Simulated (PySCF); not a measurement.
# [ClFMn(mu-F)2VCl(H2O)]+: magnetic exchange

What do calculations give for the magnetic exchange of [ClFMn(mu-F)2VCl(H2O)]+?

Computed with PySCF 2.14.0 and routines of our own; the level stands in each step. Atoms count from 0.

## Step 1: The system as given

10 atoms, charge 1, high-spin multiplicity 7; geometry from: idealised, bond lengths from ionic radii.

The system (edge-sharing dimer): [ClFMn(mu-F)2VCl(H2O)]+. The metals (Mn(III), V(III)) are 2.78 Å apart; the bridge angle is 95°; the spin sites are atom 0 (4 unpaired) and atom 1 (2 unpaired).

## Step 2: Magnetic exchange: B3LYP/def2-SVP H:def2-SV(P)

The job: settings as JSON, then the geometry in Å.

```
{"job": {"kind": "bs", "xc": "B3LYP", "basis": {"default": "def2-SVP", "H": "def2-SV(P)"}, "grid": 1}, "charge": 1, "high_spin_multiplicity": 7, "spin_sites": [[[0], 4], [[1], 2]]}
Mn    -1.891300     0.030800    -0.381500
V      0.889700     0.030800    -0.381500
F     -0.497300     1.300500    -0.381500
F     -0.497300    -1.238900    -0.381500
Cl    -3.469300    -1.594000    -0.381500
F     -3.169700     1.347200    -0.381500
Cl     2.148600     0.030800    -2.258400
O      1.942500     0.030800     1.188200
H      2.678700     0.620400     1.406900
H      1.865500    -0.558700     1.952300
```

With the program's defaults for keys left out, this is: B3LYP/def2-SVP H:def2-SV(P) high-spin and broken-symmetry single points, gas phase.

Started as:

```
> OMP_NUM_THREADS=1 python exch_run.py task.json out
```

The driver reads the jobs from task.json and runs them one after another.

What it wrote:

```text
high-spin state, multiplicity 7
final grid: 53672 points
cycle   1  E = -3379.6612721663  dE =  9.721e+00  |g| = 3.204e+00  |ddm| = 3.352e+00
cycle   2  E = -3272.3158220297  dE =  1.073e+02  |g| = 9.963e+00  |ddm| = 1.596e+01
cycle   3  E = -3368.3198510579  dE = -9.600e+01  |g| = 5.510e+00  |ddm| = 1.260e+01
cycle   4  E = -3372.0802888362  dE = -3.760e+00  |g| = 4.833e+00  |ddm| = 5.016e+00
cycle   5  E = -3380.4095715371  dE = -8.329e+00  |g| = 4.351e+00  |ddm| = 3.673e+00
cycle   6  E = -3381.7115221077  dE = -1.302e+00  |g| = 4.190e+00  |ddm| = 6.752e-01
cycle   7  E = -3380.3222465909  dE =  1.389e+00  |g| = 4.132e+00  |ddm| = 1.466e+00
cycle   8  E = -3381.7314542059  dE = -1.409e+00  |g| = 4.209e+00  |ddm| = 1.476e+00
cycle   9  E = -3381.8851909841  dE = -1.537e-01  |g| = 4.160e+00  |ddm| = 3.582e-01
cycle  10  E = -3217.4510795793  dE =  1.644e+02  |g| = 9.867e+00  |ddm| = 1.829e+01
cycle  11  E = -3380.5136304394  dE = -1.631e+02  |g| = 3.275e+00  |ddm| = 1.776e+01
cycle  12  E = -3366.1701672401  dE =  1.434e+01  |g| = 5.035e+00  |ddm| = 9.108e+00
cycle  13  E = -3370.8559823116  dE = -4.686e+00  |g| = 4.843e+00  |ddm| = 2.101e+00
cycle  14  E = -3367.7038543426  dE =  3.152e+00  |g| = 5.032e+00  |ddm| = 1.953e+00
cycle  15  E = -3367.5625209832  dE =  1.413e-01  |g| = 4.987e+00  |ddm| = 3.916e-01
cycle  16  E = -3367.6161708299  dE = -5.365e-02  |g| = 4.984e+00  |ddm| = 2.588e-01
cycle  17  E = -3367.6240324718  dE = -7.862e-03  |g| = 4.985e+00  |ddm| = 9.507e-02
cycle  18  E = -3372.3678684261  dE = -4.744e+00  |g| = 5.282e+00  |ddm| = 3.152e+00
cycle  19  E = -3377.4335844498  dE = -5.066e+00  |g| = 4.923e+00  |ddm| = 4.008e+00
cycle  20  E = -3220.2186967949  dE =  1.572e+02  |g| = 1.181e+01  |ddm| = 1.431e+01
cycle  21  E = -3374.4960143426  dE = -1.543e+02  |g| = 5.752e+00  |ddm| = 1.355e+01
cycle  22  E = -3388.8912195966  dE = -1.440e+01  |g| = 1.479e+00  |ddm| = 4.233e+00
cycle  23  E = -3367.4912781088  dE =  2.140e+01  |g| = 5.263e+00  |ddm| = 3.915e+00
cycle  24  E = -3388.9133562090  dE = -2.142e+01  |g| = 2.013e+00  |ddm| = 3.258e+00
cycle  25  E = -3382.8194071665  dE =  6.094e+00  |g| = 3.076e+00  |ddm| = 2.369e+00
cycle  26  E = -3385.7927501811  dE = -2.973e+00  |g| = 2.717e+00  |ddm| = 2.011e+00
cycle  27  E = -3386.3348446296  dE = -5.421e-01  |g| = 2.239e+00  |ddm| = 1.666e+00
cycle  28  E = -3383.4503025574  dE =  2.885e+00  |g| = 4.266e+00  |ddm| = 2.370e+00
cycle  29  E = -3390.1314141626  dE = -6.681e+00  |g| = 8.635e-01  |ddm| = 2.192e+00
cycle  30  E = -3390.4368332340  dE = -3.054e-01  |g| = 4.636e-01  |ddm| = 9.368e-01
cycle  31  E = -3390.4953363927  dE = -5.850e-02  |g| = 3.166e-01  |ddm| = 6.526e-01
cycle  32  E = -3390.5443191157  dE = -4.898e-02  |g| = 6.567e-02  |ddm| = 2.717e-01
cycle  33  E = -3390.5463633270  dE = -2.044e-03  |g| = 3.195e-02  |ddm| = 6.435e-02
cycle  34  E = -3390.5468162634  dE = -4.529e-04  |g| = 1.998e-02  |ddm| = 3.586e-02
cycle  35  E = -3390.5470575817  dE = -2.413e-04  |g| = 5.832e-03  |ddm| = 2.469e-02
SCF not converged, last energy = -3390.5470575817
restart with level shift 0.3
final grid: 53672 points
cycle   1  E = -3380.1188786112  dE =  9.264e+00  |g| = 3.069e+00  |ddm| = 3.142e+00
cycle   2  E = -3310.7373887503  dE =  6.938e+01  |g| = 8.913e+00  |ddm| = 1.305e+01
cycle   3  E = -3365.2113130681  dE = -5.447e+01  |g| = 5.716e+00  |ddm| = 9.230e+00
cycle   4  E = -3371.0530420957  dE = -5.842e+00  |g| = 5.030e+00  |ddm| = 2.303e+00
cycle   5  E = -3373.2282824612  dE = -2.175e+00  |g| = 4.831e+00  |ddm| = 1.069e+00
cycle   6  E = -3374.9144779811  dE = -1.686e+00  |g| = 4.734e+00  |ddm| = 1.043e+00
cycle   7  E = -3376.0418708703  dE = -1.127e+00  |g| = 4.677e+00  |ddm| = 7.111e-01
cycle   8  E = -3376.4507577027  dE = -4.089e-01  |g| = 4.632e+00  |ddm| = 3.679e-01
cycle   9  E = -3376.7836614030  dE = -3.329e-01  |g| = 4.611e+00  |ddm| = 2.512e-01
cycle  10  E = -3180.3845692735  dE =  1.964e+02  |g| = 1.136e+01  |ddm| = 1.561e+01
...
cycle  55  E = -3390.5471655792  dE = -6.101e-08  |g| = 1.346e-04  |ddm| = 4.765e-04
cycle  56  E = -3390.5471656705  dE = -9.126e-08  |g| = 1.108e-04  |ddm| = 5.576e-04
cycle  57  E = -3390.5471657279  dE = -5.746e-08  |g| = 9.237e-05  |ddm| = 4.463e-04
cycle  58  E = -3390.5471657713  dE = -4.333e-08  |g| = 8.463e-05  |ddm| = 3.835e-04
cycle  59  E = -3390.5471658111  dE = -3.986e-08  |g| = 7.301e-05  |ddm| = 4.244e-04
cycle  60  E = -3390.5471658475  dE = -3.642e-08  |g| = 6.123e-05  |ddm| = 4.276e-04
cycle  61  E = -3390.5471658745  dE = -2.692e-08  |g| = 5.769e-05  |ddm| = 3.926e-04
cycle  62  E = -3390.5471658877  dE = -1.327e-08  |g| = 4.851e-05  |ddm| = 2.370e-04
cycle  63  E = -3390.5471658999  dE = -1.219e-08  |g| = 3.788e-05  |ddm| = 2.688e-04
cycle  64  E = -3390.5471659094  dE = -9.455e-09  |g| = 3.420e-05  |ddm| = 2.798e-04
level shift removed, Fock matrix diagonalised once more
converged SCF energy = -3390.5471659094

broken-symmetry state, M_S = 1, start: spins of the second site flipped
final grid: 53672 points
cycle   1  E = -3390.5431136596  dE = -6.402e-03  |g| = 7.209e-02  |ddm| = 1.939e-01
cycle   2  E = -3390.5183424051  dE =  2.477e-02  |g| = 2.425e-01  |ddm| = 2.454e-01
cycle   3  E = -3390.5469036228  dE = -2.856e-02  |g| = 1.601e-02  |ddm| = 1.951e-01
cycle   4  E = -3390.5472298568  dE = -3.262e-04  |g| = 1.995e-02  |ddm| = 4.593e-02
cycle   5  E = -3390.5476619783  dE = -4.321e-04  |g| = 5.673e-03  |ddm| = 4.374e-02
cycle   6  E = -3390.5477208690  dE = -5.889e-05  |g| = 5.691e-03  |ddm| = 2.243e-02
cycle   7  E = -3390.5477478966  dE = -2.703e-05  |g| = 2.432e-03  |ddm| = 1.237e-02
cycle   8  E = -3390.5477527388  dE = -4.842e-06  |g| = 1.518e-03  |ddm| = 4.695e-03
cycle   9  E = -3390.5477552941  dE = -2.555e-06  |g| = 3.190e-04  |ddm| = 4.132e-03
cycle  10  E = -3390.5477555783  dE = -2.842e-07  |g| = 1.079e-04  |ddm| = 1.671e-03
cycle  11  E = -3390.5477556302  dE = -5.193e-08  |g| = 5.934e-05  |ddm| = 7.543e-04
cycle  12  E = -3390.5477556399  dE = -9.622e-09  |g| = 4.700e-05  |ddm| = 2.465e-04
converged SCF energy = -3390.5477556399

<S^2> high spin = 12.1335, broken symmetry = 4.1260
E(HS) - E(BS) = 129.43 cm-1
J_noodleman = -16.18 cm-1
J_unprojected = -12.94 cm-1
J_yamaguchi = -16.16 cm-1
```

Wall time 3 min (1 thread of Intel Xeon Platinum 8375C at 2.90GHz, shared host); peak memory 0.59 GiB.

In short:

```
                     quantity          value
                J (Yamaguchi)       -16 cm⁻¹
low less high spin, projected  -0.5 kcal/mol
```

Mulliken spin populations of the high-spin state:

```
atom  value (e)
 Mn0       4.05
  V1       2.02
  F2       0.03
  F3       0.03
 Cl4      -0.09
  F5       0.00
 Cl6      -0.05
  O7       0.00
  H8       0.01
  H9       0.00
```

## Step 3: Magnetic exchange: CASSCF and SC-NEVPT2/def2-SVP H:def2-SV(P) (6,6)

Settings changed since step 2:

```diff
@@ -1,2 +1,2 @@
-{"job": {"kind": "bs", "xc": "B3LYP", "basis": {"default": "def2-SVP", "H": "def2-SV(P)"}, "grid": 1}, "charge": 1, "high_spin_multiplicity": 7, "spin_sites": [[[0], 4], [[1], 2]]}
+{"job": {"kind": "cas", "xc": "B3LYP", "basis": {"default": "def2-SVP", "H": "def2-SV(P)"}, "grid": 1, "active": "magnetic", "zfs": false, "npt": 3}, "charge": 1, "high_spin_multiplicity": 7, "spin_sites": [[[0], 4], [[1], 2]]}
 Mn    -1.891300     0.030800    -0.381500
```

With the program's defaults for keys left out, this is: CASSCF and SC-NEVPT2/def2-SVP H:def2-SV(P) spin states, gas phase.

What it wrote:

```text
start orbitals: natural orbitals of the high-spin B3LYP determinant (converged)
active space: 6 electrons in 6 orbitals, 56 closed; orbitals optimised for multiplicities 7 5 3
macro   0  E = -3384.9776025341  dE =  0.000e+00  |g| = 1.267e+00
macro   1  E = -3385.0987547532  dE = -1.212e-01  |g| = 6.144e-01
macro   2  E = -3385.1274517231  dE = -2.870e-02  |g| = 3.510e-01
macro   3  E = -3385.1321855977  dE = -4.734e-03  |g| = 7.527e-02
macro   4  E = -3385.1325570869  dE = -3.715e-04  |g| = 2.991e-02
macro   5  E = -3385.1326661435  dE = -1.091e-04  |g| = 1.614e-02
macro   6  E = -3385.1327457100  dE = -7.957e-05  |g| = 1.090e-02
macro   7  E = -3385.1328073923  dE = -6.168e-05  |g| = 1.284e-02
macro   8  E = -3385.1328536893  dE = -4.630e-05  |g| = 9.194e-03
macro   9  E = -3385.1328716651  dE = -1.798e-05  |g| = 4.310e-03
macro  10  E = -3385.1328775954  dE = -5.930e-06  |g| = 2.520e-03
macro  11  E = -3385.1328803204  dE = -2.725e-06  |g| = 2.173e-03
macro  12  E = -3385.1328828728  dE = -2.552e-06  |g| = 1.851e-03
macro  13  E = -3385.1328852919  dE = -2.419e-06  |g| = 1.789e-03
macro  14  E = -3385.1328873388  dE = -2.047e-06  |g| = 1.666e-03
macro  15  E = -3385.1328880676  dE = -7.288e-07  |g| = 9.413e-04
macro  16  E = -3385.1328886871  dE = -6.195e-07  |g| = 8.705e-04
macro  17  E = -3385.1328889417  dE = -2.546e-07  |g| = 7.628e-04
macro  18  E = -3385.1328895633  dE = -6.217e-07  |g| = 9.925e-04
macro  19  E = -3385.1328899810  dE = -4.177e-07  |g| = 9.186e-04
macro  20  E = -3385.1328902102  dE = -2.292e-07  |g| = 4.964e-04
macro  21  E = -3385.1328903154  dE = -1.052e-07  |g| = 3.635e-04
macro  22  E = -3385.1328903827  dE = -6.729e-08  |g| = 3.479e-04
macro  23  E = -3385.1328904507  dE = -6.795e-08  |g| = 3.528e-04
macro  24  E = -3385.1328905177  dE = -6.704e-08  |g| = 3.015e-04
macro  25  E = -3385.1328905564  dE = -3.869e-08  |g| = 2.011e-04
CASSCF converged, mean energy = -3385.1328905564
2S+1 = 7  root 0  E(CAS) = -3385.13293025  E(NEVPT2) = -3386.66239999  occupations 1.000 1.000 1.000 1.000 1.000 1.000
2S+1 = 5  root 0  E(CAS) = -3385.13288563  E(NEVPT2) = -3386.66247041  occupations 1.015 1.013 1.000 1.000 0.987 0.985
2S+1 = 3  root 0  E(CAS) = -3385.13285579  E(NEVPT2) = -3386.66252442  occupations 1.025 1.023 1.000 1.000 0.977 0.975
```

Wall time 25 s (1 thread of Intel Xeon Platinum 8375C at 2.90GHz, shared host); peak memory 0.43 GiB.

From this job:

```
                   quantity          value
                 J (CASSCF)         2 cm⁻¹
                 J (NEVPT2)        -3 cm⁻¹
low less high spin (NEVPT2)  -0.1 kcal/mol
```

(Continued in part 2 of 2.)
